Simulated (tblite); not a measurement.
# C4H5F3SSi: the cost of one run

Programs: tblite 0.8.0 and PySCF 2.14.0, with density-fitted response routines of our own. Each step states its level of theory. These are calculated values for one molecule in the gas phase, unless marked as measured. Atoms count from 0, in the outputs and in this text.

## 1. The molecule as given

14 atoms, charge 0, multiplicity 1; geometry from: force field or distance geometry start.

Bonds of the start (Å): F0–C1 1.37, C1–F2 1.36, C1–C3 1.32, C3–F4 1.37, C3–S5 1.76, S5–C6 1.80, C6–C7 1.50, C7–Si8 1.85, Si8–C6 1.89, C6–H9 1.10, C7–H10 1.10, C7–H11 1.12, Si8–H12 1.45, Si8–H13 1.45.

## 2. Optimising the geometry with GFN2-xTB

Job settings and geometry (Å):

```
{"job": {"kind": "relax", "xc": "GFN2-xTB", "basis": "xTB"}, "charge": 0, "multiplicity": 1}
F     -1.578800     0.749600     1.595100
C     -2.507200     0.531000     0.615900
F     -3.782200     0.954400     0.837200
C     -2.234100    -0.079700    -0.526600
F     -3.279700    -0.240500    -1.395100
S     -0.668300    -0.719900    -0.997900
C      0.665200    -0.490600     0.194200
C      2.016200    -1.025900    -0.196800
Si     1.937400     0.822200    -0.269700
H      0.464700    -0.501000     1.276000
H      2.182200    -1.554200    -1.146100
H      2.579000    -1.473200     0.667800
H      1.619200     1.523400    -1.504100
H      2.585800     1.503900     0.828100
```

Command:

```
> OMP_NUM_THREADS=1 python probes_run.py task.json out
```

The driver reads the jobs from task.json and runs them one after another.

Q: Estimate the wall time and peak memory of this first job on 1 thread of Arm Neoverse N1, shared host.

About 1.5 s, with a peak of 0.18 GiB.
